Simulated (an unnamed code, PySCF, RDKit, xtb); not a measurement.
# CH5AlFSi+: from the formula to a structure, part 2 of 2

Only the formula CH5AlFSi+ is given (charge +1). Aim: find the structure of lowest free energy at 298.15 K, then its properties.

xtb, the unnamed code and PySCF; isolated molecules. Earlier steps stand in the parts before.

## 11. c069a at MP2/def2-TZVPP

input.yaml

```yaml
crystal:
  periodic: [false, false, false]
  atoms:
    - {symbol: C, position_ang: [1.368874, -2.166877, -1.581139]}
    - {symbol: Al, position_ang: [0.626693, -1.662017, 0.175691]}
    - {symbol: F, position_ang: [0.825464, 0.096046, -0.427468]}
    - {symbol: Si, position_ang: [1.525971, -0.368613, -2.086017]}
    - {symbol: H, position_ang: [0.039367, -1.870438, 1.608846]}
    - {symbol: H, position_ang: [2.332652, -2.714987, -1.520442]}
    - {symbol: H, position_ang: [0.523383, 0.198396, -3.020816]}
    - {symbol: H, position_ang: [2.866270, 0.266088, -2.050171]}
    - {symbol: H, position_ang: [0.672795, -2.763128, -2.207979]}
basis:
  gaussian:
    orbitals: def2-TZVPP
total_charge: 1
correlation:
  method: mp2
  frozen_orbitals: {F: 1, Si: 5, C: 1, Al: 5, H: 0}
```

On the command line:

```sh
dft run input.yaml --threads 1 --pin off --max-ram 2610MiB --events-out events.jsonl --progress --plain --runs-dir runs
```

What it wrote, cut to the lines that bear on the results:

```text
Warning: RAYON_NUM_THREADS=1 ignored (pool sized by the plan → 1); use --threads N
Functional definition: HF
  name "HF"
[...]
1267 factors; integrals over basis functions are off by at most 1.0e-3 eV
[...]
mean field -18258.13195648 eV, -670.9739735943 hartree, gradient 9.3e-7 eV, S^2 0.000000; 0 other end points of the search recorded, 0 dependent functions left out
12 core orbitals not correlated: weight in the atoms' cores, before any rotation towards them, 1.000 or more for the frozen orbitals, at most 0.000 for the correlated occupied ones
reference -18258.13195648 eV, -670.9739735943 hartree; 11, 11 occupied and 193, 193 virtual orbitals, 1267 factors
second order -16.43916756 eV of doubles, -0.00000000 eV of singles
Total energy: -18274.57112404 eV, -671.5781018592 hartree
```

It took 4.2 s on 1 thread of Intel Xeon 6975P-C (Granite Rapids), shared host.

## 12. c957a at CCSD(T)/def2-SVP

input.yaml

```yaml
basis:
  gaussian: {orbitals: def2-SVP}
crystal:
  periodic: [false, false, false]
  atoms:
    - {symbol: C, position_ang: [0.629849, -1.683277, -0.012489]}
    - {symbol: Al, position_ang: [2.128207, 0.403826, -2.522404]}
    - {symbol: F, position_ang: [2.725213, 1.870487, -2.977962]}
    - {symbol: Si, position_ang: [1.204454, -1.836664, -1.792730]}
    - {symbol: H, position_ang: [1.461830, -1.435945, 0.674393]}
    - {symbol: H, position_ang: [0.231769, -2.681483, 0.274128]}
    - {symbol: H, position_ang: [-0.185952, -0.943707, 0.100111]}
    - {symbol: H, position_ang: [2.412215, -2.677001, -2.047821]}
    - {symbol: H, position_ang: [0.149217, -2.000839, -2.836494]}
total_charge: 1
correlation: {method: ccsd_t, frozen_orbitals: {F: 1, Si: 5, C: 1, Al: 5, H: 0}}
```

On the command line:

```sh
dft run input.yaml --threads 1 --pin off --max-ram 2610MiB --events-out events.jsonl --progress --plain --runs-dir runs
```

What it wrote, cut to the lines that bear on the results:

```text
Warning: RAYON_NUM_THREADS=1 ignored (pool sized by the plan → 1); use --threads N
[... 2 set-up lines as earlier in the session ...]
[...]
860 factors; integrals over basis functions are off by at most 1.2e-3 eV
[...]
mean field -18248.06074768 eV, -670.6038634975 hartree, gradient 1.5e-6 eV, S^2 0.000000; 0 other end points of the search recorded, 0 dependent functions left out
12 core orbitals not correlated: weight in the atoms' cores, before any rotation towards them, 1.000 or more for the frozen orbitals, at most 0.000 for the correlated occupied ones
reference -18248.06074768 eV, -670.6038634975 hartree; 11, 11 occupied and 66, 66 virtual orbitals, 860 factors
second order -12.89525093 eV of doubles, -0.00000000 eV of singles
cycle   1  -13.56695506 eV  change   -6.7e-1 eV  update   1.0e-1
[...]
cycle   9  -14.05854591 eV  change   -1.8e-6 eV  update   2.0e-5
perturbative correction -0.33393712 eV, -0.0122719629 hartree
Total energy: -18262.45323072 eV, -671.1327774934 hartree
```

Run time: 3.6 s. Hardware: 1 thread of Intel Xeon 6975P-C (Granite Rapids), shared host.

## 13. Free energies and the winner

Energies in kcal/mol from c069a; G adds the thermal terms to the CCSD(T)/def2-SVP + MP2/def2-TZVPP - MP2/def2-SVP energy.

| label | SMILES | spin | BLYP-D3(BJ)/def2-SVP | HF/def2-SVP | MP2/def2-SVP | CCSD(T)/def2-SVP + MP2/def2-TZVPP - MP2/def2-SVP | G | share at equilibrium | T1 |
| --- | --- | --- | --- | --- | --- | --- | --- | --- | --- |
| c069a | [CH2]1[AlH][F][SiH2]1 ‡ | singlet | 0.0 | 0.0 | 0.0 | 0.0 | 0.0 | 99.8 % | 0.012 |
| c957a | C[SiH2][Al+][F] | singlet | 3.2 | 8.2 | 7.9 | 3.6 | 3.7 | 0.2 % | 0.015 |
| c199a | [F][Al+][CH2][SiH3] | singlet | 13.6 | 18.2 | 15.1 | 13.2 | 12.0 | < 0.1 % | 0.015 |

‡ marks the bonded skeleton alone, with all bonds drawn single: no Lewis structure was assigned that passes a check against the bond lengths.

Lowest found: c069a, `[CH2]1[AlH][F][SiH2]1` ‡, a singlet of point group Cs. Bond lengths: C1–Al2 1.973 Å, Al2–F3 1.869 Å, C1–Si4 1.874 Å, F3–Si4 1.859 Å, Al2–H5 1.563 Å, C1–H6 1.110 Å, Si4–H7 1.483 Å, Si4–H8 1.483 Å, C1–H9 1.110 Å. Some angles: C1–Al2–F3 85.0°, Al2–C1–Si4 91.5°, Al2–F3–Si4 95.3°, C1–Si4–F3 88.2°, C1–Al2–H5 157.5°, F3–Al2–H5 117.5°, Al2–C1–H6 113.8°, Al2–C1–H9 113.8°, Si4–C1–H6 114.6°, Si4–C1–H9 114.6°.

```xyz
9

C     1.3689   -2.1669   -1.5811
Al    0.6267   -1.6620    0.1757
F     0.8255    0.0960   -0.4275
Si    1.5260   -0.3686   -2.0860
H     0.0394   -1.8704    1.6088
H     2.3327   -2.7150   -1.5204
H     0.5234    0.1984   -3.0208
H     2.8663    0.2661   -2.0502
H     0.6728   -2.7631   -2.2080
```

‡ marks the bonded skeleton alone, with all bonds drawn single: no Lewis structure was assigned that passes a check against the bond lengths.

## 14. Density, orbitals and dipole (PBE0/def2-TZVPD)

input.yaml

```yaml
crystal:
  periodic: [false, false, false]
  atoms:
    - symbol: C
      position_ang: [1.368874, -2.166877, -1.581139]
    - symbol: Al
      position_ang: [0.626693, -1.662017, 0.175691]
    - symbol: F
      position_ang: [0.825464, 0.096046, -0.427468]
    - symbol: Si
      position_ang: [1.525971, -0.368613, -2.086017]
    - symbol: H
      position_ang: [0.039367, -1.870438, 1.608846]
    - symbol: H
      position_ang: [2.332652, -2.714987, -1.520442]
    - symbol: H
      position_ang: [0.523383, 0.198396, -3.020816]
    - symbol: H
      position_ang: [2.866270, 0.266088, -2.050171]
    - symbol: H
      position_ang: [0.672795, -2.763128, -2.207979]
basis:
  gaussian:
    orbitals: def2-TZVPD
total_charge: 1
hamiltonian:
  xc: pbe0
output: {forces: true, orbitals: {seedname: orbitals}}
```

On the command line:

```sh
dft run input.yaml --threads 1 --pin off --max-ram 2610MiB --events-out events.jsonl --progress --plain --runs-dir runs
```

What it wrote, cut to the lines that bear on the results:

```text
Warning: RAYON_NUM_THREADS=1 ignored (pool sized by the plan → 1); use --threads N
Functional definition: PBE0
  name "PBE0"
[...]
1216 factors; their error is unknown
[...]
mean field -18296.13404858 eV, -672.3705247201 hartree, gradient 7.2e-5 eV, S^2 0.000000; 0 other end points of the search recorded, 0 dependent functions left out
[...]
reference -18296.13408591 eV, -672.3705260922 hartree; 23, 23 occupied and 185, 185 virtual orbitals, 1216 factors
[...]
Atom 4 at     0.039367    -1.870438     1.608846 Å, force     0.054029    -0.000212    -0.130573 eV/Å
Atom 5 at     2.332652    -2.714987    -1.520442 Å, force    -0.460532     0.292804    -0.021303 eV/Å
Atom 6 at     0.523383     0.198396    -3.020816 Å, force     0.164795    -0.075747     0.173545 eV/Å
Atom 7 at     2.866270     0.266088    -2.050171 Å, force    -0.235235    -0.087223     0.007743 eV/Å
Atom 8 at     0.672795    -2.763128    -2.207979 Å, force     0.325545     0.315750     0.304452 eV/Å
Dipole moment:    -0.001438    -0.367047     0.029131 e Å
```

Run time: 6.6 s. Hardware: 1 thread of Intel Xeon 6975P-C (Granite Rapids), shared host.

## 15. Frequencies after a tight-binding relaxation (GFN2-xTB)

start.xyz

```xyz
9
c069a
C      1.368874    -2.166877    -1.581139
Al     0.626693    -1.662017     0.175691
F      0.825464     0.096046    -0.427468
Si     1.525971    -0.368613    -2.086017
H      0.039367    -1.870438     1.608846
H      2.332652    -2.714987    -1.520442
H      0.523383     0.198396    -3.020816
H      2.866270     0.266088    -2.050171
H      0.672795    -2.763128    -2.207979
```

On the command line:

```sh
xtb start.xyz --gfn 2 --ohess tight --chrg 1
```

What it wrote, cut to the lines that bear on the results:

```text
[...]
         ::                     SUMMARY                     ::
         :::::::::::::::::::::::::::::::::::::::::::::::::::::
         :: total energy             -11.862964797770 Eh    ::
         :: gradient norm              0.000352356551 Eh/a0 ::
         :: HOMO-LUMO gap              2.883647347322 eV    ::
         ::.................................................::
         :: SCC energy               -11.958870244970 Eh    ::
         :: -> isotropic ES            0.147866850694 Eh    ::
         :: -> anisotropic ES         -0.015847149323 Eh    ::
         :: -> anisotropic XC         -0.015240664661 Eh    ::
         :: -> dispersion             -0.003948617500 Eh    ::
         :: repulsion energy           0.095905447200 Eh    ::
         :: add. restraining           0.000000000000 Eh    ::
         :: total charge               1.000000000000 e     ::
         :::::::::::::::::::::::::::::::::::::::::::::::::::::
[...]
          | TOTAL ENERGY              -11.862964797769 Eh   |
          | TOTAL ENTHALPY            -11.805950514781 Eh   |
          | TOTAL FREE ENERGY         -11.845661449109 Eh   |
          | GRADIENT NORM               0.000352464354 Eh/α |
[...]
```

## 16. Electronic excitations (TD-B3LYP/def2-SVPD)

An in-house driver calls PySCF's response routines at TD-B3LYP/def2-SVPD; it has no typed input.

What it wrote:

```text
coarse grid: 8520 points
cycle   1  E = -672.2939574051  dE =  3.306e-01  |g| = 5.698e-01  |ddm| = 3.263e+00
cycle   2  E = -672.2330014413  dE =  6.096e-02  |g| = 8.130e-01  |ddm| = 1.451e+00
cycle   3  E = -672.3660235913  dE = -1.330e-01  |g| = 9.460e-02  |ddm| = 7.484e-01
cycle   4  E = -672.3677001229  dE = -1.677e-03  |g| = 3.138e-02  |ddm| = 1.687e-01
cycle   5  E = -672.3679233020  dE = -2.232e-04  |g| = 1.030e-02  |ddm| = 4.377e-02
cycle   6  E = -672.3679528408  dE = -2.954e-05  |g| = 1.283e-03  |ddm| = 1.320e-02
cycle   7  E = -672.3679533555  dE = -5.146e-07  |g| = 1.812e-04  |ddm| = 2.658e-03
final grid: 73488 points
cycle   8  E = -672.4565230771  dE = -1.080e-05  |g| = 3.551e-03  |ddm| = 2.547e-02
cycle   9  E = -672.4565187516  dE =  4.325e-06  |g| = 5.724e-03  |ddm| = 7.801e-03
cycle  10  E = -672.4565257882  dE = -7.037e-06  |g| = 3.413e-04  |ddm| = 4.878e-03
cycle  11  E = -672.4565258020  dE = -1.377e-08  |g| = 1.743e-04  |ddm| = 4.284e-04
cycle  12  E = -672.4565258088  dE = -6.826e-09  |g| = 1.967e-05  |ddm| = 1.816e-04
cycle  13  E = -672.4565258089  dE = -9.595e-11  |g| = 6.037e-06  |ddm| = 3.316e-05
converged SCF energy = -672.4565258089

Static polarisability (au): isotropic 55.675, principal 47.594 50.806 68.626

Singlet excitations
state   eV       nm        f      main configurations
  1   5.5741    222.4   0.00006   H->L 0.99
  2   6.2676    197.8   0.09591   H->L+1 0.96
  3   7.2266    171.6   0.22364   H->L+2 0.76, H-1->L 0.17
  4   7.2986    169.9   0.00150   H-2->L 0.99
  5   7.3780    168.0   0.06315   H-1->L 0.82, H->L+2 0.14
  6   7.3932    167.7   0.00281   H-1->L+1 0.98
  7   7.6400    162.3   0.00937   H-2->L+1 0.93
  8   8.0136    154.7   0.00125   H->L+3 0.88

Triplet excitations (Tamm-Dancoff, eV): 5.2583 5.6095 6.1034
```

The roots found:

| excited state | energy (eV) | strength |
| --- | --- | --- |
| 1 | 5.574 | 0.0001 |
| 2 | 6.268 | 0.0959 |
| 3 | 7.227 | 0.2236 |
| 4 | 7.299 | 0.0015 |
| 5 | 7.378 | 0.0631 |
| 6 | 7.393 | 0.0028 |
| 7 | 7.640 | 0.0094 |
| 8 | 8.014 | 0.0013 |

## 17. NMR shieldings (GIAO PBE0/pcSseg-1)

An in-house driver calls PySCF's response routines at GIAO PBE0/pcSseg-1; it has no typed input.

What it wrote:

```text
coarse grid: 8520 points
cycle   1  E = -672.1685182901  dE =  3.420e-01  |g| = 5.484e-01  |ddm| = 2.685e+00
cycle   2  E = -672.1360875448  dE =  3.243e-02  |g| = 7.323e-01  |ddm| = 8.828e-01
cycle   3  E = -672.2305285081  dE = -9.444e-02  |g| = 7.937e-02  |ddm| = 4.642e-01
cycle   4  E = -672.2315384222  dE = -1.010e-03  |g| = 2.504e-02  |ddm| = 8.361e-02
cycle   5  E = -672.2316565325  dE = -1.181e-04  |g| = 9.988e-03  |ddm| = 2.577e-02
cycle   6  E = -672.2316819467  dE = -2.541e-05  |g| = 8.592e-04  |ddm| = 8.991e-03
cycle   7  E = -672.2316821339  dE = -1.872e-07  |g| = 2.148e-04  |ddm| = 1.111e-03
final grid: 73488 points
cycle   8  E = -672.2593149775  dE = -1.225e-05  |g| = 4.695e-03  |ddm| = 1.034e-02
cycle   9  E = -672.2593093270  dE =  5.650e-06  |g| = 6.819e-03  |ddm| = 8.271e-03
cycle  10  E = -672.2593203499  dE = -1.102e-05  |g| = 4.678e-04  |ddm| = 4.845e-03
cycle  11  E = -672.2593203751  dE = -2.521e-08  |g| = 1.998e-04  |ddm| = 3.518e-04
cycle  12  E = -672.2593203817  dE = -6.542e-09  |g| = 2.515e-05  |ddm| = 1.285e-04
cycle  13  E = -672.2593203818  dE = -1.260e-10  |g| = 4.842e-06  |ddm| = 2.741e-05
converged SCF energy = -672.2593203818

GIAO shielding tensors (ppm)
atom      isotropic    diamagn.    paramagn.     s11        s22        s33       span
  0 C      173.349     262.224     -88.874    133.451    184.078    202.519     69.068
  1 Al     351.227     795.333    -444.106    139.757    265.770    648.155    508.398
  2 F      284.160     479.005    -194.845    204.240    261.403    386.836    182.596
  3 Si     254.524     877.801    -623.277    168.916    243.457    351.198    182.282
  4 H       25.347      26.977      -1.630     21.797     22.052     32.190     10.393
  5 H       28.849      26.221       2.627     24.844     25.633     36.068     11.224
  6 H       24.747      27.178      -2.430     21.587     23.023     29.632      8.045
  7 H       24.748      26.511      -1.764     21.588     23.023     29.632      8.045
  8 H       28.848      28.037       0.812     24.844     25.632     36.069     11.225
```

Isotropic shieldings (absolute, not shifts):

| atoms | shielding (ppm) |
| --- | --- |
| C1 | 173.3 |
| Al2 | 351.2 |
| F3 | 284.2 |
| Si4 | 254.5 |
| H5 | 25.35 |
| H6 | 28.85 |
| H7 | 24.75 |
| H8 | 24.75 |
| H9 | 28.85 |

## 18. One electron fewer at the same geometry (PBE0/def2-TZVPD)

input.yaml

```yaml
crystal:
  periodic: [false, false, false]
  atoms:
    - {symbol: C, position_ang: [1.368874, -2.166877, -1.581139]}
    - {symbol: Al, position_ang: [0.626693, -1.662017, 0.175691]}
    - {symbol: F, position_ang: [0.825464, 0.096046, -0.427468]}
    - {symbol: Si, position_ang: [1.525971, -0.368613, -2.086017]}
    - {symbol: H, position_ang: [0.039367, -1.870438, 1.608846]}
    - {symbol: H, position_ang: [2.332652, -2.714987, -1.520442]}
    - {symbol: H, position_ang: [0.523383, 0.198396, -3.020816]}
    - {symbol: H, position_ang: [2.866270, 0.266088, -2.050171]}
    - {symbol: H, position_ang: [0.672795, -2.763128, -2.207979]}
basis:
  gaussian:
    orbitals: def2-TZVPD
total_charge: 2
magnetization:
  spin_polarized: true
  initial_magnetization: 1
hamiltonian:
  xc: {name: PBE0}
```

On the command line:

```sh
dft run input.yaml --threads 1 --pin off --max-ram 2610MiB --events-out events.jsonl --progress --plain --runs-dir runs
```

What it wrote, cut to the lines that bear on the results:

```text
Warning: RAYON_NUM_THREADS=1 ignored (pool sized by the plan → 1); use --threads N
[... 2 set-up lines as earlier in the session ...]
[...]
1216 factors; their error is unknown
[...]
mean field -18280.40435183 eV, -671.7924690266 hartree, gradient 2.0e-5 eV, S^2 0.763802; 0 other end points of the search recorded, 0 dependent functions left out
reference -18280.40438671 eV, -671.7924703086 hartree; 23, 22 occupied and 185, 186 virtual orbitals, 1216 factors
Total energy: -18280.40438671 eV, -671.7924703086 hartree
```

It took 9.6 s on 1 thread of Intel Xeon 6975P-C (Granite Rapids), shared host; peak memory 0.6 GiB.

Difference from the parent: 15.73 eV.

## 19. One electron more at the same geometry (PBE0/def2-TZVPD)

Changes to input.yaml since step 18:

```diff
@@ -15,3 +15,4 @@
     orbitals: def2-TZVPD
-total_charge: 2
+scf:
+  lower_state_search: "off"
 magnetization:
```

On the command line:

```sh
dft run input.yaml --threads 1 --pin off --max-ram 2610MiB --events-out events.jsonl --progress --plain --runs-dir runs
```

What it wrote, cut to the lines that bear on the results:

```text
Warning: RAYON_NUM_THREADS=1 ignored (pool sized by the plan → 1); use --threads N
[... 2 set-up lines as earlier in the session ...]
[...]
1216 factors; their error is unknown
[...]
mean field -18300.93311222 eV, -672.5468870560 hartree, gradient 5.2e-6 eV, S^2 0.758240; 0 other end points of the search recorded, 0 dependent functions left out
reference -18300.93315464 eV, -672.5468886149 hartree; 24, 23 occupied and 184, 185 virtual orbitals, 1216 factors
Total energy: -18300.93315464 eV, -672.5468886149 hartree
Checks for a lower state left out: stability, starts, cluster_reference, orbital_swaps, neighbouring_geometries, increment
```

Run time: 7.2 s. Hardware: 1 thread of Intel Xeon 6975P-C (Granite Rapids), shared host.

Parent less the species with the added electron: 4.80 eV.

## 20. The triplet at the same geometry (PBE0/def2-TZVPD)

Changes to input.yaml since step 19:

```diff
@@ -13,10 +13,5 @@
 basis:
-  gaussian:
-    orbitals: def2-TZVPD
-scf:
-  lower_state_search: "off"
-magnetization:
-  spin_polarized: true
-  initial_magnetization: 1
-hamiltonian:
-  xc: {name: PBE0}
+  gaussian: {orbitals: def2-TZVPD}
+total_charge: 1
+magnetization: {spin_polarized: true, initial_magnetization: 2}
+hamiltonian: {xc: {name: PBE0}}
```

On the command line:

```sh
dft run input.yaml --threads 1 --pin off --max-ram 2610MiB --events-out events.jsonl --progress --plain --runs-dir runs
```

What it wrote, cut to the lines that bear on the results:

```text
Warning: RAYON_NUM_THREADS=1 ignored (pool sized by the plan → 1); use --threads N
[... 2 set-up lines as earlier in the session ...]
[...]
1216 factors; their error is unknown
[...]
mean field -18290.81197247 eV, -672.1749420307 hartree, gradient 5.3e-6 eV, S^2 2.006308; 5 other end points of the search recorded, 0 dependent functions left out
reference -18290.81200963 eV, -672.1749433964 hartree; 24, 22 occupied and 184, 186 virtual orbitals, 1216 factors
Total energy: -18290.81200963 eV, -672.1749433964 hartree
```

It took 26 s on 1 thread of Intel Xeon 6975P-C (Granite Rapids), shared host; peak memory 0.61 GiB.

It lies 5.32 eV above the singlet.

## 21. Stability of the closed-shell solution (PBE0/def2-SVP)

run.py

```python
from pyscf import gto, dft

mol = gto.M(
    atom='''
C        1.368874      -2.166877      -1.581139
Al       0.626693      -1.662017       0.175691
F        0.825464       0.096046      -0.427468
Si       1.525971      -0.368613      -2.086017
H        0.039367      -1.870438       1.608846
H        2.332652      -2.714987      -1.520442
H        0.523383       0.198396      -3.020816
H        2.866270       0.266088      -2.050171
H        0.672795      -2.763128      -2.207979
''',
    basis='def2-svp',
    charge=1,
    verbose=3,
    max_memory=1860,
    spin=0,
)

mf = dft.RKS(mol, xc='pbe0')
mf = mf.density_fit(auxbasis='def2-universal-jkfit')
mf.grids.level = 3
mf.max_cycle = 100
mf.kernel()
if not mf.converged:
    mf = mf.newton().run(mf.mo_coeff, mf.mo_occ)

energy = mf.e_tot
print(f'total energy: {energy:.8f} hartree')
mo_i, mo_e, stable_i, stable_e = mf.stability(internal=True, external=True, return_status=True)
print('stable: internal', stable_i, 'external', stable_e)
```

On the command line:

```sh
OMP_NUM_THREADS=1 python run.py
```

What it wrote:

```text
converged SCF energy = -672.017302483168
total energy: -672.01730248 hartree
<class 'pyscf.df.df_jk.DFRKS'> wavefunction is stable in the internal stability analysis
<class 'pyscf.df.df_jk.DFRKS'> wavefunction is stable in the real -> complex stability analysis
<class 'pyscf.df.df_jk.DFRKS'> wavefunction is stable in the RHF/RKS -> UHF/UKS stability analysis
stable: internal True external True
```

## 22. What came out

This closing draws on all 2 parts.

| quantity | value |
| --- | --- |
| lowest structure found | [CH2]1[AlH][F][SiH2]1 ‡, singlet, Cs |
| next finalist | C[SiH2][Al+][F], singlet, 3.7 kcal/mol higher in G |
| share at equilibrium, among the finalists | 99.8 % |
| funnel | 47 starts, 31 minima at GFN2-xTB, 16 screening runs, 2 rescued, 5 relaxed, 3 ranked |
| harmonic wavenumbers, lowest and highest (BLYP-D3(BJ)/def2-SVP) | 127 and 3047 cm⁻¹ |
| rotational constants, same geometry | 0.2609, 0.1335, 0.09305 cm⁻¹ |
| HOMO energy (PBE0/def2-TZVPD) | -13.64 eV |
| LUMO energy (PBE0/def2-TZVPD) | -6.40 eV |
| HOMO–LUMO gap (PBE0/def2-TZVPD) | 7.24 eV |
| lowest excitation (TD-B3LYP/def2-SVPD) | 5.57 eV (f = 0.000) |
| strongest of the states computed, same level | 7.23 eV (f = 0.224) |
| lowest triplet excitation, same level, Tamm-Dancoff | 5.26 eV |
| vertical ionisation energy | 15.73 eV |
| vertical recombination energy (electron added) | 4.80 eV |
| vertical triplet less singlet | +5.32 eV |

**Reading.** The lowest structure found is `[CH2]1[AlH][F][SiH2]1` ‡. The margin of 3.7 kcal/mol over the next finalist is beyond the usual error of the last level; it says nothing of structures that weren't ranked. BLYP-D3(BJ)/def2-SVP, HF/def2-SVP and MP2/def2-SVP already put its bonding pattern lowest among the structures in one piece. One minimum inside the window was never screened. The search is not exhaustive (a finite list of starts, one conformer a finalist), so a lower isomer can't be ruled out. Patterns outside the rules of the enumeration were met only by chance.

‡ marks the bonded skeleton alone, with all bonds drawn single: no Lewis structure was assigned that passes a check against the bond lengths.
